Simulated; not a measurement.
# Pt3Se2: one candidate of a structure search, part 2 of 3

The task: take a trial cell of Pt3Se2 to zero force and stress.

DFT PBE, scalar-relativistic, plane waves, PAW. Earlier steps stand in the parts before.

## 4. A loose first relaxation

Input file input.yaml:

```yaml
crystal:
  lattice:
    - [4.53780765, 0.0, 0.0]
    - [0.0, 4.53780765, 0.0]
    - [0.0, 0.0, 5.60349198]
  atoms:
    - { symbol: Pt, position: [0.0, 0.0, 0.5] }
    - { symbol: Pt, position: [0.0, 0.5, 0.0] }
    - { symbol: Pt, position: [0.5, 0.0, 0.0] }
    - { symbol: Se, position: [0.0, 0.5, 0.5] }
    - { symbol: Se, position: [0.5, 0.0, 0.5] }
basis:
  ecutwfc: 420
kpoints:
  mp_grid: { grid: [4, 4, 4] }
hamiltonian:
  xc: pbe
scf:
  occupations: { method: gaussian, width: 0.1 }
  lower_state_search: "off"
output:
  forces: true
  stress: true
  eigenvalues: true
relax:
  adjacent_minimum: "off"
  f_tol: 0.04
  max_steps: 70
  cell: { stress_tol: 0.4 }
```

Run with:

```console
$ dft run input.yaml --threads 1 --pin off --max-ram 2560MiB --backend cpu --events-out ev --progress --plain --runs-dir out
```

Log:

```text
Warning: RAYON_NUM_THREADS=1 ignored (pool sized by the plan → 1); use --threads N
Engine: dft, aarch64-unknown-linux-gnu
Pseudopotentials: kind: paw
Pseudopotential: Pt, paw, valence charge 18, recommended cutoff 420 eV (normal), Pt.paw
Pseudopotential: Se, paw, valence charge 16, recommended cutoff 420 eV (normal), Se.paw
Functional definition: PBE
  parameter kappa = 0.804
  parameter beta = 0.06672455060314922
  exchange = pbe_x(kappa = kappa, mu = beta*pi^2/3)
  correlation = pbe_c(beta = beta)
Crystal: 5 atoms, lattice volume = 115.385 Å³
Basis set: ecut = 420 eV, 2251 PW (Γ), exchange–correlation on 64×64×80 points (8 copies of the dense FFT grid, shifted against one another)
Bands: 52, of which v1, the nominal top of the filled ones, is band 43 counted from 1 (42 counted from 0)
Symmetry: 16 space group operations
Space group: P4/mmm (ITA 123), of the structure as read, at distance tolerance 4.9e-5 Å
k-points: 18 of 64
Non-local potential: Pt, projectors of the file, l = 0: 3, l = 1: 2, l = 2: 2, l = 3: 1
Non-local potential: Se, projectors of the file, l = 0: 2, l = 1: 2, l = 2: 3, l = 3: 1
PAW form: soft (Blöchl's): semilocal exchange-correlation on the pseudo side does not see the compensation charge
PAW one-centre angular grid: Pt, 590 points (default); XC on 64 Gauss nodes
PAW one-centre angular grid: Se, 590 points (default); XC on 64 Gauss nodes
Initial density: superposition of atomic densities (neutral atoms: chi_scale 0, normalization atom), corrected by the library's trained network
Initial wavefunctions: pseudopotential atomic-orbital guess
Functional: x = pbe(κ = 0.804, μ = 0.2195149727645171), c = pbe(β = 0.06672455060314922)
SCF iter   1: F=—  HF=-48502.353582 eV  |F-HF|=—  |Δ(HF+E_count)|=         —  Δρ=9.42e-3  dr2=1.36e-1  ethr=1.77e-3  ⟨swp⟩=6.4  Hψ=3409  notcnv=0  defer=5
preconditioner: auto → LDOS  [metal: Δε(μ)=0.058 eV  Ē_g=8.072 eV  σ=0.100 eV  W_gap=0.31  n_scr=28 (ndim 8)  ℏωp=22.4 eV  f_vac=0.051  D(μ)=5.98/eV (n_scr^D=56)  β→1.0]
SCF iter   2: F=—  HF=-48502.340743 eV  |F-HF|=—  |Δ(HF+E_count)|=   1.28e-2  Δρ=4.19e-3  dr2=2.20e-2  ethr=1.58e-4  ⟨swp⟩=2.3  Hψ=1406  notcnv=0  defer=23
SCF iter   3: F=—  HF=-48502.336520 eV  |F-HF|=—  |Δ(HF+E_count)|=   4.22e-3  Δρ=1.80e-3  dr2=4.64e-3  ethr=2.56e-5  ⟨swp⟩=2.1  Hψ=1487  notcnv=0  defer=23
SCF iter   4: F=—  HF=-48502.335754 eV  |F-HF|=—  |Δ(HF+E_count)|=   7.66e-4  Δρ=4.45e-4  dr2=2.44e-4  ethr=5.40e-6  ⟨swp⟩=2.1  Hψ=1064  notcnv=0  defer=23
SCF iter   5: F=—  HF=-48502.335689 eV  |F-HF|=—  |Δ(HF+E_count)|=   6.43e-5  Δρ=1.19e-4  dr2=2.59e-5  ethr=2.84e-7  ⟨swp⟩=2.1  Hψ=1206  notcnv=0  defer=23
SCF iter   6: F=—  HF=-48502.335618 eV  |F-HF|=—  |Δ(HF+E_count)|=   7.18e-5  Δρ=2.71e-5  dr2=1.06e-6  ethr=3.01e-8  ⟨swp⟩=2.0  Hψ=1176  notcnv=0  defer=23
SCF iter   7: F=-48502.335618 eV  HF=-48502.335618 eV  |F-HF|=3.19e-8  |Δ(HF+E_count)|=   2.03e-8  Δρ=6.11e-6  dr2=4.92e-8  ethr=1.16e-10  ⟨swp⟩=7.6  Hψ=3863  notcnv=0
SCF 1 converged in 7 iterations: F = -48502.335618 eV  dr2 = 4.92e-8
relax step   1: F+E_penalty+E_count = -48502.33561755 eV  Δ(F+E_penalty+E_count) = +0.000e0 eV  max|allowed force component| = 8.197e-28 eV/Å  Δτ_max = 0.0000 Å  P = +1.244 GPa  Ω = 115.385 Å³  (7 SCF iters, dr2 threshold 1.00e-7 eV, accepted)
Crystal: 5 atoms, lattice volume = 114.669 Å³
Basis set: ecut = 420 eV, 2241 PW (Γ), exchange–correlation on 64×64×80 points (8 copies of the dense FFT grid, shifted against one another)
Initial density: handed on by an earlier stage of this run
Initial wavefunctions: those handed on with the density
iter 1 solved again at ethr=8.50e-5 eV; its pass at ethr=3.10e-3 eV (dr2=7.31e-2 eV) is discarded
SCF iter   1: F=—  HF=-48503.320669 eV  |F-HF|=—  |Δ(HF+E_count)|=         —  Δρ=6.09e-3  dr2=7.21e-2  ethr=8.50e-5  ⟨swp⟩=2.1  Hψ=5134  notcnv=0
preconditioner: auto → LDOS  [metal: Δε(μ)=0.071 eV  Ē_g=8.156 eV  σ=0.100 eV  W_gap=0.38  n_scr=28 (ndim 8)  ℏωp=22.5 eV  f_vac=0.054  D(μ)=6.07/eV (n_scr^D=64)  β→1.0]
SCF iter   2: F=—  HF=-48503.314525 eV  |F-HF|=—  |Δ(HF+E_count)|=   6.14e-3  Δρ=1.33e-3  dr2=4.53e-3  ethr=8.38e-5  ⟨swp⟩=1.0  Hψ=936  notcnv=0
SCF iter   3: F=—  HF=-48503.314301 eV  |F-HF|=—  |Δ(HF+E_count)|=   2.24e-4  Δρ=7.65e-4  dr2=8.48e-4  ethr=5.26e-6  ⟨swp⟩=2.2  Hψ=1453  notcnv=0
SCF iter   4: F=—  HF=-48503.314100 eV  |F-HF|=—  |Δ(HF+E_count)|=   2.01e-4  Δρ=2.04e-4  dr2=8.62e-5  ethr=9.86e-7  ⟨swp⟩=2.2  Hψ=1529  notcnv=0
SCF iter   5: F=—  HF=-48503.314016 eV  |F-HF|=—  |Δ(HF+E_count)|=   8.40e-5  Δρ=5.78e-5  dr2=6.03e-6  ethr=1.00e-7  ⟨swp⟩=2.3  Hψ=1573  notcnv=0
SCF iter   6: F=—  HF=-48503.314015 eV  |F-HF|=—  |Δ(HF+E_count)|=   4.28e-7  Δρ=2.75e-5  dr2=1.58e-6  ethr=7.01e-9  ⟨swp⟩=1.9  Hψ=1284  notcnv=0
SCF iter   7: F=-48503.314015 eV  HF=-48503.314015 eV  |F-HF|=1.08e-7  |Δ(HF+E_count)|=   1.93e-7  Δρ=7.44e-6  dr2=9.89e-8  ethr=5.81e-10  ⟨swp⟩=6.4  Hψ=3949  notcnv=0
SCF 2 converged in 7 iterations: F = -48503.314015 eV  dr2 = 9.89e-8
relax step   2: F+E_penalty+E_count = -48503.31401483 eV  Δ(F+E_penalty+E_count) = -9.784e-1 eV  max|allowed force component| = 9.900e-30 eV/Å  Δτ_max = 0.0000 Å  P = -1.315 GPa  Ω = 114.669 Å³  energy of the carried Pulay correction = +1.497e-4 eV  (7 SCF iters, dr2 threshold 5.00e-7 eV, accepted)
Crystal: 5 atoms, lattice volume = 111.308 Å³
Basis set: ecut = 420 eV, 2177 PW (Γ), exchange–correlation on 64×64×80 points (8 copies of the dense FFT grid, shifted against one another)
iter 1 solved again at ethr=2.76e-5 eV; its pass at ethr=3.10e-3 eV (dr2=2.38e-2 eV) is discarded
SCF iter   1: F=—  HF=-48504.002679 eV  |F-HF|=—  |Δ(HF+E_count)|=         —  Δρ=7.33e-3  dr2=2.31e-2  ethr=2.76e-5  ⟨swp⟩=2.2  Hψ=5541  notcnv=0
preconditioner: auto → LDOS  [metal: Δε(μ)=0.022 eV  Ē_g=8.416 eV  σ=0.100 eV  W_gap=0.12  n_scr=28 (ndim 8)  ℏωp=22.8 eV  f_vac=0.056  D(μ)=6.16/eV (n_scr^D=64)  β→1.0]
SCF iter   2: F=—  HF=-48503.999906 eV  |F-HF|=—  |Δ(HF+E_count)|=   2.77e-3  Δρ=2.63e-3  dr2=4.63e-3  ethr=2.69e-5  ⟨swp⟩=2.0  Hψ=1596  notcnv=0
SCF iter   3: F=—  HF=-48503.998720 eV  |F-HF|=—  |Δ(HF+E_count)|=   1.19e-3  Δρ=5.97e-4  dr2=3.93e-4  ethr=5.38e-6  ⟨swp⟩=2.1  Hψ=1573  notcnv=0
SCF iter   4: F=—  HF=-48503.998585 eV  |F-HF|=—  |Δ(HF+E_count)|=   1.35e-4  Δρ=2.07e-4  dr2=9.79e-5  ethr=4.58e-7  ⟨swp⟩=2.4  Hψ=1633  notcnv=0
SCF iter   5: F=—  HF=-48503.998571 eV  |F-HF|=—  |Δ(HF+E_count)|=   1.31e-5  Δρ=7.49e-5  dr2=6.16e-6  ethr=1.14e-7  ⟨swp⟩=2.2  Hψ=1449  notcnv=0
SCF iter   6: F=-48503.998570 eV  HF=-48503.998570 eV  |F-HF|=6.15e-8  |Δ(HF+E_count)|=   1.65e-6  Δρ=1.55e-5  dr2=2.72e-7  ethr=5.81e-10  ⟨swp⟩=6.2  Hψ=5393  notcnv=0
SCF 3 converged in 6 iterations: F = -48503.998570 eV  dr2 = 2.72e-7
relax step   3: F+E_penalty+E_count = -48503.99856973 eV  Δ(F+E_penalty+E_count) = -6.846e-1 eV  max|allowed force component| = 5.246e-30 eV/Å  Δτ_max = 0.0000 Å  P = +0.140 GPa  Ω = 111.308 Å³  energy of the carried Pulay correction = +9.225e-4 eV  (6 SCF iters, dr2 threshold 5.00e-7 eV, accepted)
Crystal: 5 atoms, lattice volume = 114.222 Å³
Basis set: ecut = 420 eV, 2243 PW (Γ), exchange–correlation on 64×64×80 points (8 copies of the dense FFT grid, shifted against one another)
iter 1 solved again at ethr=1.58e-4 eV; its pass at ethr=3.10e-3 eV (dr2=1.36e-1 eV) is discarded
SCF iter   1: F=—  HF=-48504.510376 eV  |F-HF|=—  |Δ(HF+E_count)|=         —  Δρ=1.06e-2  dr2=1.36e-1  ethr=1.58e-4  ⟨swp⟩=2.3  Hψ=5836  notcnv=0
preconditioner: auto → LDOS  [metal: Δε(μ)=0.009 eV  Ē_g=8.450 eV  σ=0.100 eV  W_gap=0.05  n_scr=30 (ndim 8)  ℏωp=22.5 eV  f_vac=0.076  D(μ)=4.84/eV (n_scr^D=32)  β→1.0]
SCF iter   2: F=—  HF=-48504.493268 eV  |F-HF|=—  |Δ(HF+E_count)|=   1.71e-2  Δρ=3.67e-3  dr2=1.37e-2  ethr=1.58e-4  ⟨swp⟩=2.1  Hψ=1322  notcnv=0
SCF iter   3: F=—  HF=-48504.491782 eV  |F-HF|=—  |Δ(HF+E_count)|=   1.49e-3  Δρ=1.70e-3  dr2=4.36e-3  ethr=1.59e-5  ⟨swp⟩=2.0  Hψ=1282  notcnv=0
SCF iter   4: F=—  HF=-48504.490926 eV  |F-HF|=—  |Δ(HF+E_count)|=   8.56e-4  Δρ=3.45e-4  dr2=1.86e-4  ethr=5.07e-6  ⟨swp⟩=2.5  Hψ=1451  notcnv=0
SCF iter   5: F=—  HF=-48504.490915 eV  |F-HF|=—  |Δ(HF+E_count)|=   1.19e-5  Δρ=8.83e-5  dr2=1.00e-5  ethr=2.17e-7  ⟨swp⟩=2.0  Hψ=1618  notcnv=0
SCF iter   6: F=-48504.490911 eV  HF=-48504.490911 eV  |F-HF|=5.73e-9  |Δ(HF+E_count)|=   3.38e-6  Δρ=2.05e-5  dr2=3.16e-7  ethr=5.81e-10  ⟨swp⟩=7.1  Hψ=5785  notcnv=0
SCF 4 converged in 6 iterations: F = -48504.490911 eV  dr2 = 3.16e-7
relax step   4: F+E_penalty+E_count = -48504.49091119 eV  Δ(F+E_penalty+E_count) = -4.923e-1 eV  max|allowed force component| = 1.436e-29 eV/Å  Δτ_max = 0.0000 Å  P = -0.525 GPa  Ω = 114.222 Å³  energy of the carried Pulay correction = +2.216e-4 eV  (6 SCF iters, dr2 threshold 5.00e-7 eV, accepted)
Crystal: 5 atoms, lattice volume = 113.993 Å³
Basis set: ecut = 420 eV, 2227 PW (Γ), exchange–correlation on 64×64×80 points (8 copies of the dense FFT grid, shifted against one another)
iter 1 solved again at ethr=1.06e-6 eV; its pass at ethr=3.10e-3 eV (dr2=9.12e-4 eV) is discarded
SCF iter   1: F=—  HF=-48504.495947 eV  |F-HF|=—  |Δ(HF+E_count)|=         —  Δρ=1.01e-3  dr2=9.00e-4  ethr=1.06e-6  ⟨swp⟩=3.0  Hψ=5182  notcnv=0
preconditioner: auto → LDOS  [metal: Δε(μ)=0.018 eV  Ē_g=8.446 eV  σ=0.100 eV  W_gap=0.10  n_scr=30 (ndim 8)  ℏωp=22.5 eV  f_vac=0.080  D(μ)=4.71/eV (n_scr^D=32)  β→1.0]
SCF iter   2: F=—  HF=-48504.495808 eV  |F-HF|=—  |Δ(HF+E_count)|=   1.40e-4  Δρ=2.52e-4  dr2=6.58e-5  ethr=1.05e-6  ⟨swp⟩=2.8  Hψ=1489  notcnv=0
SCF iter   3: F=—  HF=-48504.495819 eV  |F-HF|=—  |Δ(HF+E_count)|=   1.15e-5  Δρ=9.80e-5  dr2=1.55e-5  ethr=7.66e-8  ⟨swp⟩=2.0  Hψ=1665  notcnv=0
SCF iter   4: F=—  HF=-48504.495815 eV  |F-HF|=—  |Δ(HF+E_count)|=   4.44e-6  Δρ=2.90e-5  dr2=1.74e-6  ethr=1.81e-8  ⟨swp⟩=2.1  Hψ=1579  notcnv=0
SCF iter   5: F=-48504.495814 eV  HF=-48504.495814 eV  |F-HF|=7.01e-8  |Δ(HF+E_count)|=   3.58e-7  Δρ=7.83e-6  dr2=8.92e-8  ethr=5.81e-10  ⟨swp⟩=7.7  Hψ=4864  notcnv=0
SCF 5 converged in 5 iterations: F = -48504.495814 eV  dr2 = 8.92e-8
relax step   5: F+E_penalty+E_count = -48504.49581419 eV  Δ(F+E_penalty+E_count) = -4.903e-3 eV  max|allowed force component| = 1.057e-28 eV/Å  Δτ_max = 0.0000 Å  P = +0.066 GPa  Ω = 113.993 Å³  energy of the carried Pulay correction = +2.731e-4 eV  (5 SCF iters, dr2 threshold 5.00e-7 eV, accepted)
Basis set: ecut = 420 eV, 2227 PW (Γ), exchange–correlation on 72×72×64 points (8 copies of the dense FFT grid, shifted against one another)
Initial wavefunctions: pseudopotential atomic-orbital guess (no wavefunctions were taken with the density)
iter 1 solved again at ethr=2.52e-7 eV; its pass at ethr=3.10e-3 eV (dr2=2.17e-4 eV) is discarded
SCF iter   1: F=—  HF=-48504.487953 eV  |F-HF|=—  |Δ(HF+E_count)|=         —  Δρ=8.93e-4  dr2=3.78e-5  ethr=2.52e-7  ⟨swp⟩=3.1  Hψ=5451  notcnv=0
preconditioner: auto → LDOS  [metal: Δε(μ)=0.025 eV  Ē_g=8.446 eV  σ=0.100 eV  W_gap=0.14  n_scr=30 (ndim 8)  ℏωp=22.5 eV  f_vac=0.076  D(μ)=4.70/eV (n_scr^D=32)  β→1.0]
SCF iter   2: F=—  HF=-48504.496955 eV  |F-HF|=—  |Δ(HF+E_count)|=   9.00e-3  Δρ=8.33e-5  dr2=8.12e-6  ethr=4.39e-8  ⟨swp⟩=2.1  Hψ=1701  notcnv=0
SCF iter   3: F=—  HF=-48504.496961 eV  |F-HF|=—  |Δ(HF+E_count)|=   6.44e-6  Δρ=2.79e-5  dr2=6.39e-7  ethr=9.44e-9  ⟨swp⟩=2.0  Hψ=1637  notcnv=0
SCF iter   4: F=—  HF=-48504.496958 eV  |F-HF|=—  |Δ(HF+E_count)|=   3.22e-6  Δρ=5.92e-6  dr2=6.44e-8  ethr=7.43e-10  ⟨swp⟩=2.0  Hψ=1620  notcnv=0
SCF iter   5: F=—  HF=-48504.496958 eV  |F-HF|=—  |Δ(HF+E_count)|=   8.90e-8  Δρ=2.83e-6  dr2=1.35e-8  ethr=7.49e-11  ⟨swp⟩=2.0  Hψ=1469  notcnv=0
SCF iter   6: F=-48504.496958 eV  HF=-48504.496958 eV  |F-HF|=8.73e-11  |Δ(HF+E_count)|=   1.05e-9  Δρ=4.77e-7  dr2=3.99e-10  ethr=3.72e-12  ⟨swp⟩=4.8  Hψ=3359  notcnv=0
SCF 6 converged in 6 iterations: F = -48504.496958 eV  dr2 = 3.99e-10
relax step   6: F+E_penalty+E_count = -48504.49695836 eV  Δ(F+E_penalty+E_count) = -1.144e-3 eV  max|allowed force component| = 7.865e-29 eV/Å  Δτ_max = 0.0000 Å  P = +0.118 GPa  Ω = 113.993 Å³  stress off target by 1.43e-1 GPa  SCF on the basis re-selected at this cell (its energy is not comparable with the rows above)  (6 SCF iters)
basis re-selected at this cell: Δ(F+E_penalty+E_count) = -1.144e-3 eV, ΔP = +0.051 GPa vs the last step (what re-selecting the basis moved, of the pressure what is left beyond the Pulay correction that the steps carried, after the strain that the cell walked since its last selection, with what the two solves' SCF thresholds leave and, on support functions, any second-order correction that the steps lacked; it is no measure of the basis error at this ecutwfc). The dense FFT grid was sized anew with the basis: this SCF ran on 36×36×32 points, the steps before it on 32×32×40, so part of this shift can come from that change (see relax.cell in the input reference). This SCF's stress stands 1.43e-1 GPa from its target on what of the cell is left free (relax.cell.stress_tol is 4.00e-1 GPa) and its largest allowed force component is 7.86e-29 eV/Å (relax.f_tol is 4.00e-2 eV/Å): within both
SCF converged after 6 iterations
Free energy (F): -48504.496958 eV
Harris-Foulkes:  -48504.496958 eV  (|F-HF|=8.73e-11)
Internal energy: -48504.473457 eV  (E = F + TS)
E sigma→0 (E₀):  -48504.485208 eV
Entropy (-TS):   -0.023501 eV (-4.700 meV/atom)
Fermi energy:    11.788380 eV
--- Per-component energies (eV) ---
  E_band       = -1646.366091
  E_kinetic    = 2151.807993
  E_local      = -12030.111734  (includes V_loc(G=0)·N_el)
  E_nonlocal   = -582.271639
  E_hartree    = 5173.828851
  E_xc         = -988.745708
  E_vxc        = -1098.040240  (∫ρ·V_xc dr)
  E_paw        = -32190.033231  (= ΣΔE_a)
  E_vpaw       = -435.408090  (= ΣTr[D̂ρ^β])
  E_aug_tail   = -0.000570  (compensation charges beyond the density's cutoff)
  E_ewald      = -10038.947420
  E_smearing   = -0.023501  (= −TS)
  E_closure    = -0.000000  (closes the sum)
  Σ components = -48504.496958   (vs F -48504.496958, Δ=0.00e0)
--- Forces (eV/Å), atoms counted from 1 ---
  atom   1  Pt    -0.00000000    -0.00000000     0.00000000
  atom   2  Pt    -0.00000000     0.00000000     0.00000000
  atom   3  Pt    -0.00000000     0.00000000     0.00000000
  atom   4  Se     0.00000000     0.00000000     0.00000000
  atom   5  Se     0.00000000    -0.00000000     0.00000000
  max |Σ_I F_I| component: 1.12e-28 eV/Å
--- Stress (GPa, compression-positive) ---
        0.104623       0.000000       0.000000
        0.000000       0.104623      -0.000000
        0.000000      -0.000000       0.143499
  P = ⅓ Tr σ = 0.1176 GPa (1.176 kbar)
--- Band table (eV; the first three rows and the last of 18) ---
  k-point 0: bands = ["-86.2586", "-85.7160", "-85.7155", "-40.7283", "-40.7283", "-40.4652", "-40.4623", "-40.1864", "-39.7649", "-39.7649", "-39.7376", "-39.7376", "-36.7941", "-36.7934", "-36.7660", "-36.7660", "-36.7555", "-36.7523", "-36.7232", "-36.7224", "-36.7100", "-36.7100", "-3.2909", "-2.2920", "7.2889", "7.2889", "7.6174", "7.6758", "8.0121", "8.0121", "8.2534", "8.8247", "8.9412", "8.9637", "9.4806", "9.5268", "9.5268", "9.6221", "10.4082", "10.4082", "10.6295", "10.6295", "10.8167", "11.2551", "11.3478", "12.5238", "13.7668", "15.5752", "17.2834", "17.2834", "18.0295", "19.2773"]
  k-point 1: bands = ["-86.2586", "-85.7160", "-85.7155", "-40.7283", "-40.7283", "-40.4704", "-40.4678", "-40.1868", "-39.7651", "-39.7651", "-39.7378", "-39.7378", "-36.7910", "-36.7904", "-36.7657", "-36.7657", "-36.7555", "-36.7523", "-36.7190", "-36.7181", "-36.7097", "-36.7097", "-3.0508", "-2.0282", "5.5247", "6.3722", "6.7446", "6.7446", "7.9687", "8.3450", "8.5382", "8.5382", "8.8934", "8.8934", "9.2405", "9.5076", "9.5916", "9.8750", "10.7140", "10.7140", "10.8650", "11.2566", "11.6496", "11.6496", "12.3493", "13.1754", "15.0029", "16.6157", "16.6157", "17.4730", "17.5849", "19.5262"]
  k-point 2: bands = ["-86.2586", "-85.7161", "-85.7156", "-40.7282", "-40.7282", "-40.4755", "-40.4731", "-40.1872", "-39.7653", "-39.7653", "-39.7381", "-39.7381", "-36.7883", "-36.7877", "-36.7654", "-36.7654", "-36.7555", "-36.7523", "-36.7144", "-36.7135", "-36.7094", "-36.7094", "-2.7728", "-1.7175", "4.2926", "5.0767", "6.4438", "6.4438", "8.2896", "8.4522", "8.4522", "8.4586", "8.8861", "8.8861", "9.3712", "9.4629", "9.6690", "9.6706", "10.8302", "11.1066", "11.1066", "11.2581", "12.4963", "12.4963", "12.6431", "12.6925", "15.8439", "15.8439", "17.0494", "18.9457", "19.5834", "20.5909"]
  k-point 17: bands = ["-86.2586", "-85.7158", "-85.7158", "-40.7342", "-40.7342", "-40.4738", "-40.4738", "-40.1881", "-39.7715", "-39.7551", "-39.7479", "-39.7318", "-36.7806", "-36.7806", "-36.7651", "-36.7651", "-36.7537", "-36.7537", "-36.7139", "-36.7139", "-36.7096", "-36.7092", "-1.7890", "-1.7890", "3.9566", "4.4977", "4.4977", "5.2712", "5.6996", "8.6828", "8.6828", "8.8663", "8.9189", "9.5151", "9.9811", "9.9811", "10.1628", "10.7268", "10.7268", "11.5585", "11.8237", "12.0464", "12.1335", "12.1335", "13.1476", "13.1896", "16.8311", "18.1477", "18.1477", "20.4975", "20.4975", "21.1825"]
--- Relaxed structure (5 steps of the walk, 5 accepted, 1 SCFs on fresh bases) ---
  F+E_penalty+E_count = -48504.49695836 eV   max|allowed force component| = 7.865e-29 eV/Å   (the final SCF, on the basis selected at the relaxed cell)
  cell:  # Å, volume = 113.9928 Å³
    - [4.9020446797934305, 6.507451489362721e-34, -1.7952339455735816e-33]
    - [6.507451489362721e-34, 4.9020446797934305, -9.200190036685226e-34]
    - [-4.655242490107355e-33, -1.1360814530127025e-33, 4.743763555832659]
  atoms:
    - { symbol: Pt, position: [-1.0703492939139495e-33, 2.4039334447396817e-37, 0.49999999999999994] }
    - { symbol: Pt, position: [2.4267728848211812e-33, 0.49999999999999994, 0.0] }
    - { symbol: Pt, position: [0.49999999999999994, 6.963117564073572e-37, 2.1382117680737565e-50] }
    - { symbol: Se, position: [-1.892194040334347e-33, 0.49999999999999994, 0.49999999999999994] }
    - { symbol: Se, position: [0.49999999999999994, 1.110783039983178e-36, 0.49999999999999994] }
```

Run time: 78 s. Hardware: 1 thread of Arm Neoverse N1, shared host; peak memory 0.41 GiB.

The steps of the relaxation:

```
step  E - E(step 1) (eV/cell)  largest force component (eV/Å)  pressure (GPa)  volume (Å³)
   1                   0.0000                          0.0000            1.24       115.39
   2                  -0.9784                          0.0000           -1.32       114.67
   3                  -1.6630                          0.0000            0.14       111.31
   4                  -2.1553                          0.0000           -0.53       114.22
   5                  -2.1602                          0.0000            0.07       113.99
   6                  -2.1613                          0.0000            0.12       113.99
```

Step 1 is the start. Step 6 repeats the geometry before it on a plane-wave basis chosen anew for that cell, so its energy need not be comparable with the rows above.

|  | before | after | change |
| --- | --- | --- | --- |
| a (Å) | 4.538 | 4.902 | +8.0 % |
| b (Å) | 4.538 | 4.902 | +8.0 % |
| c (Å) | 5.603 | 4.744 | -15.3 % |
| volume (Å³/atom) | 23.08 | 22.80 | -1.2 % |
| shortest distance (Å) | 2.269 | 2.372 | +4.5 % |
| space group (0.01 Å) | P4/mmm | P4/mmm | same |

Forces and stress were held to the start's 16 operations: a distortion of lower symmetry was not tested.

## 5. Spin check on a coarse mesh

Input file input.yaml:

```yaml
crystal:
  lattice:
    - [4.9020446798, 0.0, 0.0]
    - [0.0, 4.9020446798, 0.0]
    - [0.0, 0.0, 4.7437635558]
  atoms:
    - { symbol: Pt, position: [0.0, 0.0, 0.5], spin: 1.0 }
    - { symbol: Pt, position: [0.0, 0.5, 0.0], spin: 1.0 }
    - { symbol: Pt, position: [0.5, 0.0, 0.0], spin: 1.0 }
    - { symbol: Se, position: [0.0, 0.5, 0.5] }
    - { symbol: Se, position: [0.5, 0.0, 0.5] }
basis:
  ecutwfc: 420
kpoints:
  mp_grid: { grid: [4, 4, 4] }
hamiltonian:
  xc: pbe
scf:
  occupations: { method: gaussian, width: 0.1 }
  lower_state_search: "off"
output:
  forces: true
  stress: true
  eigenvalues: true
  populations: true
magnetization:
  spin_polarized: true
```

Run with:

```console
$ dft run input.yaml --threads 1 --pin off --max-ram 2560MiB --backend cpu --events-out ev --progress --plain --runs-dir out
```

Log (excerpt; [...] marks lines left out):

```text
[...]
SCF converged after 17 iterations
Magnetization: 0.0000 μB (43.0000 up, 43.0000 down)
Absolute magnetization: 0.0000 μB (∫|ρ↑−ρ↓|, with the PAW one-centre terms)
Spin contamination: 0.0000 ħ² per cell (⟨S²⟩ above its minimum at these occupations)
[...]
       -0.000000       0.104613       0.000000
        0.000000       0.000000       0.143470
  P = ⅓ Tr σ = 0.1176 GPa (1.176 kbar)
--- Band table (eV; the first three rows and the last of 36) ---
[...]
--- Löwdin populations: 5 sites ---
  site symbol       q [e]    m [muB]
     0     Pt     17.7328     0.0000
     1     Pt     17.8593    -0.0000
     2     Pt     17.8593    -0.0000
     3     Se     16.0783     0.0000
     4     Se     16.0783     0.0000
  spilling = 0.004559 (of n_electrons = 86.000000)
```

Run time: 47 s. Hardware: 1 thread of Arm Neoverse N1, shared host; peak memory 0.46 GiB.

By site:

```csv
atom,Löwdin electrons
Pt1,17.73
Pt2,17.86
Pt3,17.86
Se4,16.08
Se5,16.08
```

The Löwdin counts miss 0.39 of the 86 electrons, which the atomic orbitals do not span, so they are no charges.

The same cell is solved with trial moments on Pt. The largest site moment that stays is 0.00 μB and the cell's total 0.00 μB. The workflow keeps spin only above 0.25 μB on a site, so the next run goes without spin.

(Part 2 of 3 ends here.)
